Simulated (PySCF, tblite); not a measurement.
# C3H9OSeSi radical: geometry, infrared bands and EPR parameters

What infrared bands and EPR parameters should C3H9OSeSi radical (`CC(C)O[SiH2][Se]`) show?

Programs: tblite 0.8.0 and PySCF 2.14.0, with density-fitted response routines of our own. Each step states its level of theory. These are calculated values for one molecule in the gas phase, unless marked as measured. Atoms are numbered from 0 throughout.

## Step 1: Starting geometry

15 atoms, charge 0, multiplicity 2; geometry from: force field or distance geometry start.

Bonds of the start (Å): C0–C1 1.53, C1–C2 1.52, C1–O3 1.42, O3–Si4 1.74, Si4–Se5 2.28, C0–H6 1.11, C0–H7 1.12, C0–H8 1.11, C1–H9 1.13, C2–H10 1.12, C2–H11 1.10, C2–H12 1.12, Si4–H13 1.46, Si4–H14 1.48.

## Step 2: Relaxing the molecule with GFN2-xTB

What the job is given:

```
{"job": {"kind": "relax", "xc": "GFN2-xTB", "basis": "xTB"}, "charge": 0, "multiplicity": 2}
C     -1.179700     0.371400     0.998800
C     -0.277700    -0.281900    -0.047200
C     -1.104100    -1.048400    -1.061300
O      0.472900     0.710700    -0.727900
Si     2.022200     0.941100     0.034200
Se     3.431200    -0.737500    -0.597500
H     -0.581300     0.898400     1.765700
H     -1.849300     1.121500     0.516000
H     -1.805000    -0.395600     1.510900
H      0.356200    -1.052500     0.478800
H     -1.799300    -0.352100    -1.601300
H     -0.449800    -1.533000    -1.806900
H     -1.720400    -1.833400    -0.556300
H      1.903400     0.962000     1.489800
H      2.576400     2.237100    -0.417600
```

Command:

```console
> OMP_NUM_THREADS=1 python probes_run.py task.json out
```

One launch serves the whole session: the jobs run in the order shown.

**Question.** This job is followed by: GFN2-xTB harmonic vibrations, gas phase; UKS B3LYP, def2-TZVP-core on Se, pcH-1 on C H O Si, non-relativistic, mean-field spin-orbit, GIAO. What will the session give for the following? strongest single infrared mode (GFN2-xTB); zero-point energy (GFN2-xTB); g(iso) (B3LYP); ⟨S²⟩; largest a(iso) (averaged by class); potential on the surface of density 0.002 e/bohr³, 1st and 99th percentile; property runs in this session.

As calculated:

```
                                                                  quantity                                            value
                                 strongest single infrared mode (GFN2-xTB)                             703 cm⁻¹, 293 km/mol
                                              zero-point energy (GFN2-xTB)                                    71.7 kcal/mol
                                                            g(iso) (B3LYP)                                          2.71135
                                                                      ⟨S²⟩                               0.753 (exact 0.75)
                                        largest a(iso) (averaged by class)                           77Se on Se5, -50.8 MHz
potential on the surface of density 0.002 e/bohr³, 1st and 99th percentile                               -0.90 V and 1.11 V
                                             property runs in this session  1, of which 0 failed and 1 gave unsound results
```

**Reading.** The optimisation took 94 steps and gained 0.510 eV; among the close pairs (by a distance rule), O3–Si4 changed most, from 1.742 to 1.604 Å. The lowest mode is slightly imaginary (19i cm⁻¹), a soft motion within the noise of the Hessian, so the minimum is not strictly shown. The strongest single mode, at 703 cm⁻¹, moves mainly H13. Unscaled tight-binding wavenumbers are off by several per cent, some by more. Its intensities can rank the bands wrongly. Most of the unpaired spin sits on Se5 (0.98 e). The isotropic g lies 709.0 ppt above the free-electron value. These values are not to be trusted: the run shows nearly degenerate orbitals, where second-order g theory doesn't apply. The hyperfine terms hold no scalar relativity, which the heavier nuclei need. Their spin-orbit part is missing too, as the state is near-degenerate. The conformer search found further structures of the same energy, which may be mirror or relabelled copies of this one.

Wall time of the runs with 15 atoms in the input: PySCF, 2.5 min. They ran on one thread of Intel Xeon Platinum 8488C. The hosts were shared with other jobs, which can slow a run.
